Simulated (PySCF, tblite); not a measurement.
# C5H8BNS: geometry, infrared bands and NMR shifts

Aim: predict the infrared bands and NMR shifts of C5H8BNS (`[BH3-][S@@+](CC#C)CC#N`).

The runs use tblite 0.8.0 and PySCF 2.14.0, with density-fitted response routines of our own; the level of theory stands in each step. All values are computed, except where a source is named. Atoms count from 0, in the outputs and in this text.

**1. The starting structure**

16 atoms, charge 0, multiplicity 1; geometry from: force field or distance geometry start.

Bonds of the start (Å): B0–S1 1.86, S1–C2 1.78, C2–C3 1.47, C3–C4 1.22, S1–C5 1.77, C5–C6 1.45, C6–N7 1.15, B0–H8 1.18, B0–H9 1.21, B0–H10 1.18, C2–H11 1.09, C2–H12 1.11, C4–H13 1.07, C5–H14 1.11, C5–H15 1.10.

**2. Geometry optimisation with GFN2-xTB**

Job settings and geometry (Å):

```
{"job": {"kind": "relax", "xc": "GFN2-xTB", "basis": "xTB"}, "charge": 0, "multiplicity": 1}
B     -0.141600     2.392300    -0.309800
S      0.103300     0.562800    -0.551300
C      1.206000     0.005100     0.730700
C      1.434300    -1.436400     0.579700
C      1.627800    -2.630700     0.462500
C     -1.502100    -0.174000    -0.511600
C     -1.455800    -1.617100    -0.684000
N     -1.418200    -2.758300    -0.793300
H     -1.263200     2.685800    -0.548700
H      0.049400     2.607300     0.860500
H      0.631800     2.949200    -1.001800
H      0.895800     0.278100     1.742300
H      2.188700     0.491900     0.558300
H      1.786400    -3.682300     0.333700
H     -2.007300     0.122500     0.436700
H     -2.142900     0.212900    -1.315200
```

Started as:

```
$ OMP_NUM_THREADS=1 python probes_run.py task.json out
```

The driver reads the jobs from task.json and runs them one after another.

Standard output:

```text
step      E/eV     max force
  0    -599.69613    3.117
  1    -599.91743    3.446
  2    -599.94212    4.096
  3    -600.09559    0.505
  4    -600.11053    1.124
  5    -600.13643    1.046
  6    -600.15150    0.385
  7    -600.16397    0.341
  8    -600.17397    0.552
  9    -600.18796    0.546
 10    -600.20033    0.342
 11    -600.21197    0.340
 12    -600.22159    0.362
 13    -600.23031    0.306
 14    -600.23876    0.305
 15    -600.24807    0.316
 16    -600.25773    0.320
 17    -600.26586    0.254
 18    -600.27113    0.164
 19    -600.27421    0.126
 20    -600.27601    0.103
 21    -600.27735    0.090
 22    -600.27843    0.077
 23    -600.27919    0.091
 24    -600.27982    0.081
 25    -600.28054    0.071
 26    -600.28145    0.083
 27    -600.28244    0.087
 28    -600.28342    0.089
 29    -600.28446    0.085
 30    -600.28572    0.098
 31    -600.28723    0.114
 32    -600.28883    0.128
 33    -600.29041    0.122
 34    -600.29208    0.111
 35    -600.29399    0.112
 36    -600.29631    0.151
 37    -600.29897    0.180
 38    -600.30154    0.141
 39    -600.30369    0.112
 40    -600.30565    0.121
 41    -600.30806    0.197
 42    -600.31129    0.238
 43    -600.31260    0.221
 44    -600.31720    0.199
 45    -600.31986    0.116
 46    -600.32414    0.157
 47    -600.32569    0.151
 48    -600.32788    0.086
 49    -600.32864    0.073
 50    -600.32914    0.064
 51    -600.32983    0.079
 52    -600.33070    0.066
 53    -600.33111    0.044
 54    -600.33134    0.034
 55    -600.33154    0.030
 56    -600.33179    0.033
 57    -600.33199    0.028
 58    -600.33212    0.030
 59    -600.33223    0.025
 60    -600.33236    0.030
 61    -600.33253    0.035
 62    -600.33269    0.034
 63    -600.33281    0.040
 64    -600.33291    0.034
 65    -600.33301    0.022
 66    -600.33312    0.023
 67    -600.33319    0.020
 68    -600.33324    0.019
 69    -600.33330    0.020
 70    -600.33337    0.020
 71    -600.33345    0.017
 72    -600.33350    0.012
 73    -600.33352    0.011
 74    -600.33354    0.012
 75    -600.33357    0.013
 76    -600.33360    0.012
 77    -600.33363    0.012
 78    -600.33365    0.014
 79    -600.33368    0.015
 80    -600.33373    0.019
 81    -600.33381    0.023
 82    -600.33389    0.021
 83    -600.33396    0.018
 84    -600.33401    0.020
 85    -600.33406    0.021
 86    -600.33412    0.019
 87    -600.33417    0.015
 88    -600.33422    0.017
 89    -600.33426    0.016
 90    -600.33432    0.023
 91    -600.33440    0.023
 92    -600.33447    0.018
 93    -600.33452    0.016
 94    -600.33457    0.018
 95    -600.33463    0.023
 96    -600.33471    0.023
 97    -600.33479    0.019
 98    -600.33485    0.022
 99    -600.33490    0.020
100    -600.33496    0.019
101    -600.33503    0.018
102    -600.33510    0.017
103    -600.33515    0.017
104    -600.33520    0.019
105    -600.33529    0.024
106    -600.33541    0.036
107    -600.33552    0.102
108    -600.33569    0.095
109    -600.33585    0.065
110    -600.33616    0.108
111    -600.33654    0.054
112    -600.33717    0.092
113    -600.33737    0.066
114    -600.33756    0.064
115    -600.33771    0.028
116    -600.33778    0.026
117    -600.33796    0.053
118    -600.33825    0.071
119    -600.33843    0.052
120    -600.33851    0.024
121    -600.33855    0.016
122    -600.33860    0.020
123    -600.33867    0.028
124    -600.33879    0.043
125    -600.33891    0.025
126    -600.33901    0.058
127    -600.33905    0.041
128    -600.33915    0.024
129    -600.33925    0.020
130    -600.33949    0.030
131    -600.33969    0.046
132    -600.33994    0.027
133    -600.34005    0.024
134    -600.34014    0.029
135    -600.34023    0.021
136    -600.34027    0.022
137    -600.34031    0.021
138    -600.34033    0.016
139    -600.34035    0.013
140    -600.34036    0.009
```

Hardware: 1 thread of Arm Neoverse N1, shared host.

The steps of the relaxation: (not every step is listed)

```
step  energy from step 0 (eV)  largest force (eV/Å)
   0                   0.0000                3.1169
   1                  -0.2213                3.4463
   2                  -0.2460                4.0965
   3                  -0.3995                0.5051
   4                  -0.4144                1.1244
   5                  -0.4403                1.0461
   6                  -0.4554                0.3851
   7                  -0.4678                0.3406
   8                  -0.4778                0.5520
  20                  -0.5799                0.1033
  32                  -0.5927                0.1279
  44                  -0.6211                0.1990
  56                  -0.6357                0.0331
  68                  -0.6371                0.0193
  80                  -0.6376                0.0193
  92                  -0.6383                0.0177
 104                  -0.6391                0.0188
 116                  -0.6416                0.0261
 128                  -0.6430                0.0236
 135                  -0.6441                0.0215
 136                  -0.6441                0.0223
 137                  -0.6442                0.0210
 138                  -0.6442                0.0158
 139                  -0.6442                0.0127
 140                  -0.6442                0.0088
```

Close pairs (by a distance rule), those that changed most:

```
  bond  before (Å)  after (Å)  change (Å)
 B0–S1       1.862      1.968      +0.106
 S1–C5       1.767      1.844      +0.077
 S1–C2       1.781      1.846      +0.065
 C2–C3       1.467      1.437      -0.030
C5–H14       1.115      1.091      -0.023
C4–H13       1.071      1.049      -0.023
 C5–C6       1.454      1.434      -0.020
C2–H12       1.110      1.091      -0.019
```

The final coordinates are the input of the step that follows.

**3. Infrared spectrum with GFN2-xTB**

Job settings and geometry (Å):

```
{"job": {"kind": "ir", "xc": "GFN2-xTB", "basis": "xTB"}, "charge": 0, "multiplicity": 1}
B     -0.261879     2.413945    -0.252091
S      0.175667     0.603877    -0.887307
C      1.329507     0.061054     0.446863
C      1.383011    -1.369485     0.571144
C      1.381471    -2.562267     0.674311
C     -1.350666    -0.275418    -0.342692
C     -1.380712    -1.633671    -0.802927
N     -1.421231    -2.710753    -1.182458
H     -1.106271     2.774398    -1.001585
H     -0.627271     2.267447     0.869677
H      0.761193     3.000282    -0.365605
H      1.005014     0.532896     1.376619
H      2.300658     0.464517     0.155191
H      1.397454    -3.606962     0.762801
H     -1.411922    -0.233470     0.745927
H     -2.181621     0.282552    -0.779279
```

Standard output:

```text
mode    cm-1     km/mol
  1      36.1      2.69
  2      71.4      8.50
  3     113.8      6.90
  4     125.4     13.09
  5     164.1      1.81
  6     188.9      1.21
  7     223.3      3.30
  8     243.5      1.29
  9     295.2      0.92
 10     366.5      1.66
 11     401.3      0.68
 12     444.6      3.61
 13     490.4      0.41
 14     628.2     22.30
 15     647.6     26.07
 16     696.7     18.78
 17     715.7      6.21
 18     804.7      6.04
 19     814.4      3.35
 20     830.8     22.46
 21     885.4      8.44
 22     996.4     14.23
 23    1010.9      6.35
 24    1070.4      2.46
 25    1095.6    257.88
 26    1103.0     13.74
 27    1180.7      7.93
 28    1196.1      0.72
 29    1223.2     36.12
 30    1233.2     28.19
 31    1368.2     15.37
 32    1398.4      9.87
 33    2285.0      1.66
 34    2405.2    180.72
 35    2467.3    165.01
 36    2514.5    156.64
 37    2520.3    153.06
 38    2958.5      1.60
 39    2974.9      0.24
 40    2979.6      0.72
 41    2983.2      1.29
 42    3404.4     19.05
```

The strongest bands and the atoms that carry them (share of the mass-weighted mode):

```
cm⁻¹  km/mol                                atoms
 648    26.1                    H13 80 %, C4 12 %
1096   257.9  H9 32 %, H10 25 %, H8 25 %, B0 10 %
1223    36.1           H9 54 %, H10 24 %, H8 14 %
1233    28.2                    H8 47 %, H10 36 %
2405   180.7                     C6 60 %, N7 39 %
2467   165.0                              H9 93 %
2514   156.6                              H8 93 %
2520   153.1                             H10 92 %
```

**4. NMR shieldings: PBE0/pcSseg-1**

Settings changed since step 3:

```diff
@@ -1,2 +1,2 @@
-{"job": {"kind": "ir", "xc": "GFN2-xTB", "basis": "xTB"}, "charge": 0, "multiplicity": 1}
+{"job": {"kind": "nmr", "xc": "PBE0", "basis": "pcSseg-1"}, "charge": 0, "multiplicity": 1}
 B     -0.261879     2.413945    -0.252091
```

Level: GIAO PBE0/pcSseg-1 NMR shielding, non-relativistic, gas phase.

Standard output:

```text
coarse grid: 14168 points
cycle   1  E = -672.3264071065  dE =  1.039e+00  |g| = 6.185e-01  |ddm| = 3.844e+00
cycle   2  E = -672.1119335987  dE =  2.145e-01  |g| = 1.153e+00  |ddm| = 1.829e+00
cycle   3  E = -672.4212074515  dE = -3.093e-01  |g| = 2.336e-01  |ddm| = 1.111e+00
cycle   4  E = -672.4339333190  dE = -1.273e-02  |g| = 4.696e-02  |ddm| = 2.129e-01
cycle   5  E = -672.4343948187  dE = -4.615e-04  |g| = 1.764e-02  |ddm| = 5.657e-02
cycle   6  E = -672.4344514213  dE = -5.660e-05  |g| = 9.019e-03  |ddm| = 2.005e-02
cycle   7  E = -672.4344712777  dE = -1.986e-05  |g| = 1.515e-03  |ddm| = 7.335e-03
cycle   8  E = -672.4344718354  dE = -5.578e-07  |g| = 2.910e-04  |ddm| = 1.803e-03
final grid: 132968 points
cycle   9  E = -672.4846945513  dE = -4.288e-05  |g| = 8.203e-03  |ddm| = 4.303e-02
cycle  10  E = -672.4846907287  dE =  3.823e-06  |g| = 9.258e-03  |ddm| = 1.600e-02
cycle  11  E = -672.4847118920  dE = -2.116e-05  |g| = 1.351e-03  |ddm| = 8.871e-03
cycle  12  E = -672.4847123084  dE = -4.164e-07  |g| = 5.127e-04  |ddm| = 1.394e-03
cycle  13  E = -672.4847123718  dE = -6.344e-08  |g| = 1.199e-04  |ddm| = 4.727e-04
cycle  14  E = -672.4847123751  dE = -3.273e-09  |g| = 5.195e-05  |ddm| = 1.409e-04
cycle  15  E = -672.4847123757  dE = -5.487e-10  |g| = 1.691e-05  |ddm| = 4.682e-05
converged SCF energy = -672.4847123757

GIAO shielding tensors (ppm)
atom      isotropic    diamagn.    paramagn.     s11        s22        s33       span
  0 B      124.621     190.281     -65.661    106.152    114.850    152.859     46.707
  1 S      423.495    1056.961    -633.466    316.271    403.622    550.592    234.320
  2 C      145.305     253.575    -108.271    122.175    137.227    176.513     54.338
  3 C      109.728     262.769    -153.041     16.929     20.020    292.234    275.305
  4 C       96.360     257.505    -161.145     19.015     33.144    236.923    217.908
  5 C      154.137     253.576     -99.439    137.910    145.224    179.275     41.365
  6 C       67.065     260.269    -193.204    -49.529    -43.302    294.025    343.554
  7 N      -47.131     339.773    -386.904   -214.829   -203.924    277.360    492.189
  8 H       29.754      29.685       0.069     26.200     27.456     35.604      9.404
  9 H       30.204      30.201       0.003     26.789     28.146     35.678      8.889
 10 H       29.727      29.512       0.215     26.586     27.088     35.506      8.919
 11 H       28.341      30.104      -1.763     23.224     28.785     33.014      9.791
 12 H       27.952      28.312      -0.360     22.417     26.951     34.489     12.071
 13 H       29.508      34.665      -5.158     24.374     25.079     39.070     14.696
 14 H       28.799      30.803      -2.004     25.433     27.850     33.114      7.680
 15 H       28.430      28.748      -0.319     22.498     28.108     34.683     12.184
```

Wall time 48 s (1 thread of Arm Neoverse N1, shared host); peak memory 0.83 GiB.

Shifts follow as δ = σ(reference) − σ, with reference shieldings (ppm) from runs at the same level and on the same kind of geometry: 1H TMS 31.72, 13C TMS 186.9, 15N NH3 267.7, 11B BF3·OEt2 100.1, 33S CS2 504. The references are single molecules in the gas phase, so shifts against H2O, NH3, PH3, H3PO4 or CFCl3 are not on the usual liquid scales and can be off by tens of ppm. Atoms listed in one row are averaged.

```
      atoms                                         environment  σ (ppm)  δ (ppm)  δ scaled to CDCl3
         C6                                      nitrile carbon     67.1    119.9              115.1
         C4                              terminal alkyne carbon     96.4     90.6               86.5
         C3                                       alkyne carbon    109.7     77.2               73.4
         C2                     propargylic sp3 CH2 bonded to S    145.3     41.6               34.3
         C5                 sp3 CH2 bonded to S, α to a nitrile    154.1     32.8               25.7
        H12       hydrogen on a propargylic sp3 CH2 bonded to S    27.95     3.76               3.65
        H11       hydrogen on a propargylic sp3 CH2 bonded to S    28.34     3.38               3.29
        H15  hydrogen on an sp3 CH2 bonded to S, α to a nitrile    28.43     3.29               3.20
        H14  hydrogen on an sp3 CH2 bonded to S, α to a nitrile    28.80     2.92               2.86
        H13                hydrogen on a terminal alkyne carbon    29.51     2.21               2.19
H8, H9, H10                     hydrogen on a boron bonded to S    29.89     1.82                  –
         B0                              boron bonded to S, 3 H    124.6    -24.6                  –
         S1                             sulfur bonded to 2 C, B      423       80                  –
         N7                                    nitrile nitrogen    -47.1    314.9                  –
```

The scaled column applies a straight-line fit of computed shieldings to shifts measured in CDCl3, with any fitted terms for Cl, Br or S neighbours (root-mean-square error 0.16 ppm for H, 1.9 ppm for C).

The run also stored atomic charges by several schemes (e):

```
atoms  Mulliken    IAO  Hirshfeld  ESP fit
   B0     -0.17  -0.53      -0.12    -0.21
   S1      0.15   0.56       0.28     0.24
   C2     -0.26  -0.35      -0.03    -0.36
   C3      0.15  -0.06      -0.05     0.09
   C4     -0.27  -0.19      -0.08    -0.42
   C5     -0.32  -0.38      -0.03    -0.49
   C6      0.11   0.14       0.08     0.47
   N7     -0.22  -0.22      -0.20    -0.45
```

Mayer bond orders: B0–S1 0.62, S1–C2 0.95, C2–C3 1.07, C3–C4 2.51, S1–C5 0.96, C5–C6 0.99, C6–N7 3.04.

**5. Summary of results**

```
                                                              quantity                                   value
                             strongest single infrared mode (GFN2-xTB)                   1096 cm⁻¹, 258 km/mol
                                          zero-point energy (GFN2-xTB)                           70.8 kcal/mol
                                13C shifts against TMS (PBE0/pcSseg-1)       119.9, 90.6, 77.2, 41.6, 32.8 ppm
1H shifts against TMS (PBE0/pcSseg-1, means over atoms taken as alike)  3.76, 3.38, 3.29, 2.92, 2.21, 1.82 ppm
                           11B shifts against BF3·OEt2 (PBE0/pcSseg-1)                               -24.6 ppm
                                33S shifts against CS2 (PBE0/pcSseg-1)                                  80 ppm
                                15N shifts against NH3 (PBE0/pcSseg-1)                               314.9 ppm
```

Relaxing lowered the energy by 0.644 eV in 140 steps; the close pair that moved most is B0–S1, from 1.862 to 1.968 Å. No mode is imaginary among the 42: a minimum at this level. The strongest single mode, at 1096 cm⁻¹, moves mainly H9, H10 and H8. GFN2-xTB is a fitted tight-binding method: band positions and strengths are rough. Its intensities can rank the bands wrongly. C6 (nitrile carbon) lies farthest downfield among carbon, at 119.9 ppm; C≡N carbons fall here, among the sp2 signals but without a proton. At PBE0/pcSseg-1: The widest tensor belongs to N7: span 492 ppm, with a paramagnetic part of -387 ppm.
